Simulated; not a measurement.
**CO on a two-dimensional sheet of InSb of the honeycomb type: a line through a two-coordinate scan**

How does the energy of CO on a two-dimensional sheet of InSb of the honeycomb type (2 atoms of substrate and one adsorbate in a 1 × 1 cell) vary with height of C3 above the plane of In1, at tilt of the C3-O4 axis from the surface normal = 30°?

Method: DFT PBE+D3(BJ), scalar-relativistic, plane waves, PAW.

15 further runs of the same task are left out: 15 set aside as unsound or not needed. Runs told in other sessions of the task aren't counted.

**1. The structure to begin with**

It takes space group P1 (No. 1, triclinic). Conventional cell: a = 4.645 Å, b = 4.645 Å, c = 18.775 Å, α = 90.00°, β = 90.00°, γ = 120.00°. Around Sb (site symmetry 1) lie 1 C at 2.57 Å and 3 In at 2.79 Å. C (site symmetry 1) has 1 O at 1.16 Å and 1 In at 1.95 Å in its first shell of neighbours. O (site symmetry 1) is surrounded by 1 C at 1.16 Å.

Structure file:

```
In Sb C O
1.0
     4.64532    0.00000    0.00000
    -2.32266    4.02297    0.00000
     0.00000    0.00000   18.77456
In Sb C O
1 1 1 1
Direct
  0.33333 0.66667 0.25431
  0.66667 0.33333 0.21305
  0.00000 0.50000 0.32994
  0.12486 0.50000 0.38345
```

This is the geometry of the first run shown, built on a cell relaxed beforehand with the same method.

**2. The scan**

Atoms count from 1 in the order of the input.

CO stands on one site of a rigid substrate while its tilt and height are varied at a fixed bond length.

First coordinate, tilt of the C3-O4 axis from the surface normal: 7 values from 0 to 90 °. Second coordinate, height of C3 above the plane of In1: 6 values from 1.42 to 2.97 Å.

Nothing else is relaxed. Points are written as (first, second).

**3. Grid point (30°, 1.42 Å)**

A dipole layer in the vacuum cancels the field that periodic copies would set up if the slab's two faces differ.

File input.yaml:

```yaml
crystal:
  lattice:
    - [4.6453220799, 0.0, 0.0]
    - [-2.32266104, 4.0229669299, 0.0]
    - [0.0, 0.0, 18.77455784]
  atoms:
    - { symbol: In, position: [0.3333333333, 0.6666666667, 0.2543100019] }
    - { symbol: Sb, position: [0.6666666667, 0.3333333333, 0.2130542852] }
    - { symbol: C, position: [0.0, 0.5, 0.3299442731] }
    - { symbol: O, position: [0.1248567893, 0.5, 0.3834522959] }
basis:
  ecutwfc: 420
kpoints:
  mp_grid: { grid: [6, 6, 1] }
hamiltonian:
  xc: pbe
  pseudopotentials: { kind: paw, paw: { folder: soft_1 } }
  dispersion: d3bj
scf:
  occupations: { method: gaussian, width: 0.05 }
output:
  forces: true
  eigenvalues: true
efield:
  axis: 3
  dipole_correction: true
  ramp_width: 0.04
```

Started as:

```bash
$ dft run input.yaml --threads 1 --pin off --max-ram 3072MiB --backend cpu --events-out ev --progress --plain --runs-dir out
```

The program printed (excerpt; [...] marks lines left out):

```text
Warning: RAYON_NUM_THREADS=1 ignored (pool sized by the plan → 1); use --threads N
[...]
Pseudopotentials: kind: paw
Pseudopotential: In, paw, valence charge 13, recommended cutoff 420 eV (normal), <dir>
Pseudopotential: Sb, paw, valence charge 15, recommended cutoff 420 eV (normal), <dir>
Pseudopotential: C, paw, valence charge 4, recommended cutoff 420 eV (normal), <dir>
Pseudopotential: O, paw, valence charge 6, recommended cutoff 420 eV (normal), <dir>
Functional definition: PBE
[...]
Crystal: 4 atoms, lattice volume = 350.859 Å³
Basis set: ecut = 420 eV, 6849 PW (Γ), exchange–correlation on 64×64×256 points (8 copies of the dense FFT grid, shifted against one another)
Bands: 23, of which v1, the nominal top of the filled ones, is band 19 counted from 1 (18 counted from 0)
Symmetry: 1 space group operations
Space group: P1 (ITA 1), of the structure as read, at distance tolerance 7.1e-5 Å
k-points: 20 of 36 (time reversal used)
[...]
SCF iter   1: F=—  HF=-12898.094381 eV  |F-HF|=—  |Δ(HF+E_count)|=         —  Δρ=4.15e-2  dr2=9.29e0  ethr=3.10e-3  p=0.000 e·Å  D=1.36e-8 V/Å  ΔV_dip=-0.00 eV  dr2_dipole=9.57e-1  V_vac-E_F(+/−)=5.60/5.60 eV  ⟨swp⟩=8.1  Hψ=2600  notcnv=0
[...]
SCF iter   9: F=-12896.574667 eV  HF=-12896.574667 eV  |F-HF|=9.18e-8  |Δ(HF+E_count)|=   4.11e-7  Δρ=2.55e-6  dr2=2.59e-8  ethr=2.63e-10  p=-0.055 e·Å  D=-2.83e-2 V/Å  ΔV_dip=0.53 eV  dr2_dipole=1.87e-9  V_vac-E_F(+/−)=4.72/4.19 eV  ⟨swp⟩=7.2  Hψ=2311  notcnv=0
[...]
SCF converged after 9 iterations
Free energy (F): -12896.574667 eV
[...]
E sigma→0 (E₀):  -12896.573816 eV
Entropy (-TS):   -0.001702 eV (-0.425 meV/atom)
Fermi energy:    -1.497986 eV
Dipole field:    D = -0.028291 V/Å  (p = -0.054855 e·Å, saw-weighted, corrected)
Work function:   Φ+ = 4.7194 eV   Φ− = 4.1882 eV
Levels:          The Fermi level and band energies are counted from a zero that moves with the ramp; work functions are not
[...]
--- Forces (eV/Å), atoms counted from 1 ---
  atom   1  In     3.04439885     2.14681547    -4.01193541
  atom   2  Sb    -0.95515424    -0.92455816    -0.72079362
  atom   3  C     -1.89006958     0.03435117     1.54755601
  atom   4  O     -0.19906020    -1.25657729     3.18514047
[...]
--- Band table (eV; the first three rows and the last of 20) ---
  k-point 0: bands = ["-30.5289", "-30.5105", "-30.4973", "-30.4834", "-30.4733", "-25.9044", "-17.0535", "-16.5896", "-16.5632", "-16.4363", "-16.3643", "-12.7873", "-10.7143", "-9.0242", "-8.6373", "-7.6568", "-3.3484", "-2.5518", "-2.4243", "-1.1880", "-0.3017", "0.1127", "1.4939"]
[...]
```

It took 16 s on 1 thread of Arm Neoverse V1, shared host; peak memory 0.5 GiB.

From the log: work function 4.72 eV (top face), 4.19 eV (bottom face); dipole along +c -0.055 e·Å per cell.

**4. The run at (30°, 1.64 Å)**

Edit input.yaml of step 3 so:

```diff
@@ -8,4 +8,4 @@
     - { symbol: Sb, position: [0.6666666667, 0.3333333333, 0.2130542852] }
-    - { symbol: C, position: [0.0, 0.5, 0.3299442731] }
-    - { symbol: O, position: [0.1248567893, 0.5, 0.3834522959] }
+    - { symbol: C, position: [0.0, 0.5, 0.3416622588] }
+    - { symbol: O, position: [0.1248567893, 0.5, 0.3951702816] }
 basis:
```

Started as:

```bash
$ dft run input.yaml --threads 1 --pin off --max-ram 3072MiB --backend cpu --events-out ev --progress --plain --runs-dir out
```

The program printed (excerpt; [...] marks lines left out):

```text
Warning: RAYON_NUM_THREADS=1 ignored (pool sized by the plan → 1); use --threads N
[...]
[... 6 set-up lines as earlier in the session ...]
[...]
Crystal: 4 atoms, lattice volume = 350.859 Å³
Basis set: ecut = 420 eV, 6849 PW (Γ), exchange–correlation on 64×64×256 points (8 copies of the dense FFT grid, shifted against one another)
Bands: 23, of which v1, the nominal top of the filled ones, is band 19 counted from 1 (18 counted from 0)
[... 2 set-up lines as earlier in the session ...]
[...]
SCF iter  10: F=-12897.393812 eV  HF=-12897.393812 eV  |F-HF|=2.25e-8  |Δ(HF+E_count)|=   1.68e-7  Δρ=1.65e-6  dr2=1.44e-8  ethr=2.63e-10  p=-0.006 e·Å  D=-3.30e-3 V/Å  ΔV_dip=0.06 eV  dr2_dipole=4.87e-10  V_vac-E_F(+/−)=4.59/4.53 eV  ⟨swp⟩=5.5  Hψ=1778  notcnv=0
[...]
SCF converged after 10 iterations
Free energy (F): -12897.393812 eV
[...]
E sigma→0 (E₀):  -12897.392581 eV
Entropy (-TS):   -0.002462 eV (-0.615 meV/atom)
Fermi energy:    -1.566686 eV
Dipole field:    D = -0.003323 V/Å  (p = -0.006443 e·Å, saw-weighted, corrected)
Work function:   Φ+ = 4.5932 eV   Φ− = 4.5308 eV
Levels:          The Fermi level and band energies are counted from a zero that moves with the ramp; work functions are not
[...]
--- Forces (eV/Å), atoms counted from 1 ---
  atom   1  In     1.39627445     0.96704436    -1.94752621
  atom   2  Sb    -0.80283435    -0.74289278    -1.12915753
  atom   3  C     -0.26411129     0.65029316     1.73602196
  atom   4  O     -0.32931106    -0.87445872     1.34070848
[...]
--- Band table (eV; the first three rows and the last of 20) ---
[... band rows left out ...]
[...]
```

Wall time 18 s (1 thread of Arm Neoverse V1, shared host); peak memory 0.5 GiB.

Read from this run: work function 4.59 eV (top face), 4.53 eV (bottom face); dipole along +c -0.006 e·Å per cell.

**5. The run at (30°, 2.12 Å)**

Edit input.yaml of step 4 so:

```diff
@@ -8,4 +8,4 @@
     - { symbol: Sb, position: [0.6666666667, 0.3333333333, 0.2130542852] }
-    - { symbol: C, position: [0.0, 0.5, 0.3416622588] }
-    - { symbol: O, position: [0.1248567893, 0.5, 0.3951702816] }
+    - { symbol: C, position: [0.0, 0.5, 0.367228773] }
+    - { symbol: O, position: [0.1248567893, 0.5, 0.4207367958] }
 basis:
```

Started as:

```bash
$ dft run input.yaml --threads 1 --pin off --max-ram 3072MiB --backend cpu --events-out ev --progress --plain --runs-dir out
```

The program printed (excerpt; [...] marks lines left out):

```text
Warning: RAYON_NUM_THREADS=1 ignored (pool sized by the plan → 1); use --threads N
[...]
[... 6 set-up lines as earlier in the session ...]
[...]
Crystal: 4 atoms, lattice volume = 350.859 Å³
Basis set: ecut = 420 eV, 6849 PW (Γ), exchange–correlation on 64×64×256 points (8 copies of the dense FFT grid, shifted against one another)
Bands: 23, of which v1, the nominal top of the filled ones, is band 19 counted from 1 (18 counted from 0)
[... 2 set-up lines as earlier in the session ...]
[...]
SCF iter  10: F=-12898.400128 eV  HF=-12898.400128 eV  |F-HF|=1.48e-9  |Δ(HF+E_count)|=   2.43e-7  Δρ=1.49e-6  dr2=1.40e-8  ethr=2.63e-10  p=0.059 e·Å  D=3.04e-2 V/Å  ΔV_dip=-0.57 eV  dr2_dipole=1.53e-9  V_vac-E_F(+/−)=4.34/4.91 eV  ⟨swp⟩=7.4  Hψ=2232  notcnv=0
[...]
SCF converged after 10 iterations
Free energy (F): -12898.400128 eV
[...]
E sigma→0 (E₀):  -12898.400128 eV
Entropy (-TS):   -0.000000 eV (-0.000 meV/atom)
Fermi energy:    -1.615076 eV
Dipole field:    D = 0.030404 V/Å  (p = 0.058953 e·Å, saw-weighted, corrected)
Work function:   Φ+ = 4.3394 eV   Φ− = 4.9103 eV
Levels:          The Fermi level and band energies are counted from a zero that moves with the ramp; work functions are not
[...]
--- Forces (eV/Å), atoms counted from 1 ---
  atom   1  In     0.26788845     0.20842248    -0.44517934
  atom   2  Sb    -0.41374104    -0.38052655    -0.84333380
  atom   3  C      0.78232100     0.45042079     2.26581589
  atom   4  O     -0.63651060    -0.27830928    -0.97732881
[...]
--- Band table (eV; the first three rows and the last of 20) ---
[... band rows left out ...]
[...]
```

It took 21 s on 1 thread of Arm Neoverse V1, shared host; peak memory 0.52 GiB.

This gives gap on the mesh 0.34 eV (a mesh can miss band crossings, so it may be none); dipole along +c 0.059 e·Å per cell.

**6. Changing settings: chi_scale 0.3, ecutwfc left out**

Edit input.yaml of step 5 so:

```diff
@@ -10,4 +10,2 @@
     - { symbol: O, position: [0.1248567893, 0.5, 0.4207367958] }
-basis:
-  ecutwfc: 420
 kpoints:
@@ -20,2 +18,3 @@
   occupations: { method: gaussian, width: 0.05 }
+  initial_density: { chi_scale: 0.3 }
 output:
```

Started as:

```bash
$ dft run input.yaml --threads 1 --pin off --max-ram 3072MiB --backend cpu --events-out ev --progress --plain --runs-dir out
```

The program printed:

```text
Warning: RAYON_NUM_THREADS=1 ignored (pool sized by the plan → 1); use --threads N
Engine: dft, aarch64-unknown-linux-gnu
[... 6 set-up lines as earlier in the session ...]
  parameter kappa = 0.804
  parameter beta = 0.06672455060314922
  exchange = pbe_x(kappa = kappa, mu = beta*pi^2/3)
  correlation = pbe_c(beta = beta)
Crystal: 4 atoms, lattice volume = 350.859 Å³
Basis set: ecut = 420 eV, 6849 PW (Γ), exchange–correlation on 64×64×256 points (8 copies of the dense FFT grid, shifted against one another)
Bands: 23, of which v1, the nominal top of the filled ones, is band 19 counted from 1 (18 counted from 0)
[... 2 set-up lines as earlier in the session ...]
k-points: 20 of 36 (time reversal used)
Non-local potential: In, projectors of the file, l = 0: 2, l = 1: 2, l = 2: 2, l = 3: 1
Non-local potential: Sb, projectors of the file, l = 0: 2, l = 1: 2, l = 2: 2, l = 3: 1
Non-local potential: C, projectors of the file, l = 0: 2, l = 1: 2, l = 2: 1
Non-local potential: O, projectors of the file, l = 0: 2, l = 1: 2, l = 2: 1
PAW form: soft (Blöchl's): semilocal exchange-correlation on the pseudo side does not see the compensation charge
PAW one-centre angular grid: In, 590 points (default); XC on 64 Gauss nodes
PAW one-centre angular grid: Sb, 590 points (default); XC on 64 Gauss nodes
PAW one-centre angular grid: C, 110 points (default); XC on 64 Gauss nodes
PAW one-centre angular grid: O, 110 points (default); XC on 64 Gauss nodes
Initial density: superposition of atomic densities (chi_scale 0.3, normalization cell, long waves kept whole (reshape's long-wave potential 10.34 eV rms))
Initial wavefunctions: pseudopotential atomic-orbital guess
Functional: x = pbe(κ = 0.804, μ = 0.2195149727645171), c = pbe(β = 0.06672455060314922)
SCF iter   1: F=—  HF=-13263.184096 eV  |F-HF|=—  |Δ(HF+E_count)|=         —  Δρ=2.87e-1  dr2=2.10e3  ethr=3.10e-3  p=-5.086 e·Å  D=-2.62e0 V/Å  ΔV_dip=49.25 eV  dr2_dipole=1.14e3  V_vac-E_F(+/−)=44.73/-4.51 eV  ⟨swp⟩=28.9  Hψ=7178  notcnv=0
efield: sawtooth ramp at fractional position 0.7969 (placed from the atoms, in the widest stretch of the axis that holds none; the zero of the levels goes with the place), width 0.0400; the density the first Hamiltonian is built on has a dipole p = -5.086 e·Å; the dipole correction subtracts the counter field D = -2.62e0 V/Å, which shifts the + side's vacuum level by +49.25 eV against the − side's; the planar-averaged density in the ramp window peaks in size at 5.0e-6 e/Å³
preconditioner: auto → LDOS  [insulator: Δε(μ)=0.185 eV  Ē_g=5.677 eV  σ=0.050 eV  W_gap=0.87  n_scr=52 (ndim 8)  ℏωp=7.9 eV  f_vac=0.642  D(μ)=2.94/eV (n_scr^D=6)  ε∞_Penn≈3.0  β→1.0]
SCF iter   2: F=—  HF=-20200.757178 eV  |F-HF|=—  |Δ(HF+E_count)|=    6.94e3  Δρ=8.79e-1  dr2=1.80e4  ethr=3.10e-3  p=24.962 e·Å  D=1.29e1 V/Å  ΔV_dip=-241.70 eV  dr2_dipole=8.17e3  V_vac-E_F(+/−)=-4.02/237.54 eV  ⟨swp⟩=35.0  Hψ=17540  notcnv=0  defer=66  recentre
SCF iter   3: F=—  HF=-13033.059489 eV  |F-HF|=—  |Δ(HF+E_count)|=    7.17e3  Δρ=1.38e-1  dr2=3.00e2  ethr=3.10e-3  p=6.223 e·Å  D=3.21e0 V/Å  ΔV_dip=-60.26 eV  dr2_dipole=6.89e1  V_vac-E_F(+/−)=13.42/73.49 eV  ⟨swp⟩=27.6  Hψ=17712  notcnv=0  defer=46
SCF iter   4: F=—  HF=-12968.516587 eV  |F-HF|=—  |Δ(HF+E_count)|=    6.45e1  Δρ=1.18e-1  dr2=2.41e2  ethr=3.10e-3  p=3.761 e·Å  D=1.94e0 V/Å  ΔV_dip=-36.42 eV  dr2_dipole=6.48e1  V_vac-E_F(+/−)=22.72/59.00 eV  ⟨swp⟩=11.8  Hψ=2534  notcnv=0  defer=32
SCF iter   5: F=—  HF=-12927.253165 eV  |F-HF|=—  |Δ(HF+E_count)|=    4.13e1  Δρ=4.48e-2  dr2=5.01e1  ethr=3.10e-3  p=2.596 e·Å  D=1.34e0 V/Å  ΔV_dip=-25.14 eV  dr2_dipole=6.59e0  V_vac-E_F(+/−)=18.85/43.87 eV  ⟨swp⟩=10.2  Hψ=2291  notcnv=0  defer=21
SCF iter   6: F=—  HF=-12916.590974 eV  |F-HF|=—  |Δ(HF+E_count)|=    1.07e1  Δρ=4.44e-2  dr2=3.98e1  ethr=3.10e-3  p=1.570 e·Å  D=8.10e-1 V/Å  ΔV_dip=-15.20 eV  dr2_dipole=8.58e0  V_vac-E_F(+/−)=20.19/35.30 eV  ⟨swp⟩=8.5  Hψ=1669  notcnv=0  defer=8
SCF iter   7: F=—  HF=-12909.337935 eV  |F-HF|=—  |Δ(HF+E_count)|=    7.25e0  Δρ=4.71e-2  dr2=3.91e1  ethr=3.10e-3  p=1.059 e·Å  D=5.46e-1 V/Å  ΔV_dip=-10.26 eV  dr2_dipole=9.54e0  V_vac-E_F(+/−)=17.09/27.28 eV  ⟨swp⟩=6.5  Hψ=1229  notcnv=0  defer=8
SCF iter   8: F=—  HF=-12900.601896 eV  |F-HF|=—  |Δ(HF+E_count)|=    8.74e0  Δρ=2.18e-2  dr2=4.11e0  ethr=3.10e-3  p=0.413 e·Å  D=2.13e-1 V/Å  ΔV_dip=-4.00 eV  dr2_dipole=8.48e-2  V_vac-E_F(+/−)=11.25/15.21 eV  ⟨swp⟩=7.0  Hψ=1342  notcnv=0  defer=1
SCF iter   9: F=—  HF=-12900.809224 eV  |F-HF|=—  |Δ(HF+E_count)|=   2.07e-1  Δρ=1.92e-2  dr2=5.92e0  ethr=3.10e-3  p=0.486 e·Å  D=2.51e-1 V/Å  ΔV_dip=-4.71 eV  dr2_dipole=1.16e0  V_vac-E_F(+/−)=11.20/15.88 eV  ⟨swp⟩=4.0  Hψ=868  notcnv=0
SCF iter  10: F=—  HF=-12898.748945 eV  |F-HF|=—  |Δ(HF+E_count)|=    2.06e0  Δρ=9.17e-3  dr2=1.07e0  ethr=3.10e-3  p=0.105 e·Å  D=5.44e-2 V/Å  ΔV_dip=-1.02 eV  dr2_dipole=5.30e-2  V_vac-E_F(+/−)=7.85/8.85 eV  ⟨swp⟩=6.5  Hψ=1108  notcnv=0
SCF iter  11: F=—  HF=-12898.430591 eV  |F-HF|=—  |Δ(HF+E_count)|=   3.18e-1  Δρ=3.25e-3  dr2=1.68e-1  ethr=2.83e-3  p=-0.024 e·Å  D=-1.25e-2 V/Å  ΔV_dip=0.23 eV  dr2_dipole=3.71e-2  V_vac-E_F(+/−)=4.60/4.36 eV  ⟨swp⟩=6.2  Hψ=1022  notcnv=0  defer=3
SCF iter  12: F=—  HF=-12898.403785 eV  |F-HF|=—  |Δ(HF+E_count)|=   2.68e-2  Δρ=1.61e-3  dr2=2.24e-2  ethr=4.41e-4  p=0.062 e·Å  D=3.19e-2 V/Å  ΔV_dip=-0.60 eV  dr2_dipole=2.88e-3  V_vac-E_F(+/−)=4.47/5.07 eV  ⟨swp⟩=6.2  Hψ=906  notcnv=0  defer=1
SCF iter  13: F=—  HF=-12898.401012 eV  |F-HF|=—  |Δ(HF+E_count)|=   2.77e-3  Δρ=5.76e-4  dr2=4.30e-3  ethr=5.89e-5  p=0.056 e·Å  D=2.91e-2 V/Å  ΔV_dip=-0.55 eV  dr2_dipole=4.62e-4  V_vac-E_F(+/−)=4.40/4.95 eV  ⟨swp⟩=4.0  Hψ=985  notcnv=0  defer=1
SCF iter  14: F=—  HF=-12898.400627 eV  |F-HF|=—  |Δ(HF+E_count)|=   3.85e-4  Δρ=4.53e-4  dr2=3.39e-3  ethr=1.13e-5  p=0.051 e·Å  D=2.64e-2 V/Å  ΔV_dip=-0.50 eV  dr2_dipole=8.41e-4  V_vac-E_F(+/−)=4.39/4.88 eV  ⟨swp⟩=2.0  Hψ=506  notcnv=0  defer=1
SCF iter  15: F=—  HF=-12898.400105 eV  |F-HF|=—  |Δ(HF+E_count)|=   5.22e-4  Δρ=2.03e-4  dr2=3.49e-4  ethr=8.92e-6  p=0.059 e·Å  D=3.05e-2 V/Å  ΔV_dip=-0.57 eV  dr2_dipole=2.03e-5  V_vac-E_F(+/−)=4.36/4.93 eV  ⟨swp⟩=2.2  Hψ=498  notcnv=0  defer=2
SCF iter  16: F=—  HF=-12898.400033 eV  |F-HF|=—  |Δ(HF+E_count)|=   7.13e-5  Δρ=8.27e-5  dr2=2.44e-5  ethr=9.19e-7  p=0.059 e·Å  D=3.02e-2 V/Å  ΔV_dip=-0.57 eV  dr2_dipole=1.07e-6  V_vac-E_F(+/−)=4.34/4.91 eV  ⟨swp⟩=3.1  Hψ=833  notcnv=0  defer=1
SCF iter  17: F=—  HF=-12898.400128 eV  |F-HF|=—  |Δ(HF+E_count)|=   9.44e-5  Δρ=1.14e-5  dr2=3.51e-7  ethr=6.42e-8  p=0.059 e·Å  D=3.04e-2 V/Å  ΔV_dip=-0.57 eV  dr2_dipole=2.45e-10  V_vac-E_F(+/−)=4.34/4.91 eV  ⟨swp⟩=2.1  Hψ=747  notcnv=0  defer=1
SCF iter  18: F=-12898.400128 eV  HF=-12898.400128 eV  |F-HF|=3.98e-8  |Δ(HF+E_count)|=   4.30e-7  Δρ=3.51e-6  dr2=5.00e-8  ethr=2.63e-10  p=0.059 e·Å  D=3.04e-2 V/Å  ΔV_dip=-0.57 eV  dr2_dipole=5.52e-10  V_vac-E_F(+/−)=4.34/4.91 eV  ⟨swp⟩=14.8  Hψ=3921  notcnv=0
SCF 1 converged in 18 iterations: F = -12898.400128 eV  dr2 = 5.00e-8
SCF converged after 18 iterations
Free energy (F): -12898.400128 eV
Harris-Foulkes:  -12898.400128 eV  (|F-HF|=3.98e-8)
Internal energy: -12898.400128 eV  (E = F + TS)
E sigma→0 (E₀):  -12898.400128 eV
Entropy (-TS):   -0.000000 eV (-0.000 meV/atom)
Fermi energy:    -1.615027 eV
Dipole field:    D = 0.030348 V/Å  (p = 0.058844 e·Å, saw-weighted, corrected)
Work function:   Φ+ = 4.3399 eV   Φ− = 4.9097 eV
Levels:          The Fermi level and band energies are counted from a zero that moves with the ramp; work functions are not
--- Per-component energies (eV) ---
  E_band       = -632.753760
  E_kinetic    = 625.821453
  E_local      = -15669.379556  (includes V_loc(G=0)·N_el)
  E_nonlocal   = 796.005363
  E_hartree    = 7310.597132
  E_xc         = -355.128611
  E_vxc        = -321.995306  (∫ρ·V_xc dr)
  E_paw        = -9015.237835  (= ΣΔE_a)
  E_vpaw       = -685.287240  (= ΣTr[D̂ρ^β])
  E_aug_tail   = 0.001048  (compensation charges beyond the density's cutoff)
  E_efield     = 0.000893  (sawtooth field / dipole correction)
  E_vefield    = 0.883146  (∫n·V_field dr)
  E_ewald      = 3409.365373
  E_disp       = -0.445387  (pairwise vdW)
  E_smearing   = -0.000000  (= −TS)
  E_closure    = -0.000000  (closes the sum)
  Σ components = -12898.400128   (vs F -12898.400128, Δ=0.00e0)
--- Forces (eV/Å), atoms counted from 1 ---
  atom   1  In     0.26825507     0.20868244    -0.44485145
  atom   2  Sb    -0.41402018    -0.38067261    -0.84339721
  atom   3  C      0.78219154     0.45045155     2.26554474
  atom   4  O     -0.63648456    -0.27838752    -0.97730698
  max |Σ_I F_I| component: 7.39e-5 eV/Å
--- Band table (eV; the first three rows and the last of 20) ---
  k-point 0: bands = ["-30.0164", "-30.0075", "-29.9624", "-29.9492", "-29.9427", "-26.3004", "-16.2696", "-16.1985", "-16.1842", "-16.1417", "-16.0980", "-11.9094", "-11.2046", "-9.1093", "-8.9845", "-7.4997", "-3.3942", "-2.0387", "-2.0310", "-1.3905", "-0.0876", "0.0453", "1.5465"]
  k-point 1: bands = ["-30.0166", "-30.0072", "-29.9623", "-29.9492", "-29.9427", "-26.2996", "-16.2670", "-16.2044", "-16.1827", "-16.1369", "-16.0983", "-11.8325", "-11.0820", "-9.1213", "-9.0117", "-7.4755", "-4.3506", "-2.6914", "-2.2203", "-0.8364", "-0.0965", "0.5628", "1.6766"]
  k-point 2: bands = ["-30.0170", "-30.0067", "-29.9621", "-29.9490", "-29.9426", "-26.2979", "-16.2636", "-16.2153", "-16.1795", "-16.1300", "-16.0956", "-11.7238", "-10.6786", "-9.1705", "-9.0506", "-7.5178", "-5.8372", "-2.9960", "-2.2246", "-1.1443", "-0.2903", "0.7249", "1.7767"]
  k-point 19: bands = ["-30.0168", "-30.0066", "-29.9624", "-29.9493", "-29.9422", "-26.2969", "-16.2594", "-16.2237", "-16.1781", "-16.1295", "-16.0912", "-11.7033", "-10.3316", "-9.2572", "-9.0470", "-7.6473", "-6.4185", "-3.1672", "-1.8344", "-1.3882", "-0.6252", "0.7801", "1.7382"]
```

Run time: 71 s. Hardware: 1 thread of Arm Neoverse V1, shared host; peak memory 0.51 GiB.

| run | ending | energy change | gap (eV) | force (eV/Å) | cycles | time |
| --- | --- | --- | --- | --- | --- | --- |
| step 5 | converged | 0 | 0.34 | 2.44 | 10 | 21 s |
| variant | converged | 0.0 meV/atom | 0.34 | 2.44 | 18 | 71 s |

The changed start doesn't alter the result here (within 0.5 meV/atom). Cost: 18 SCF cycles against 10, 71 s against 21 s.

(Part 1 of 2 ends here.)
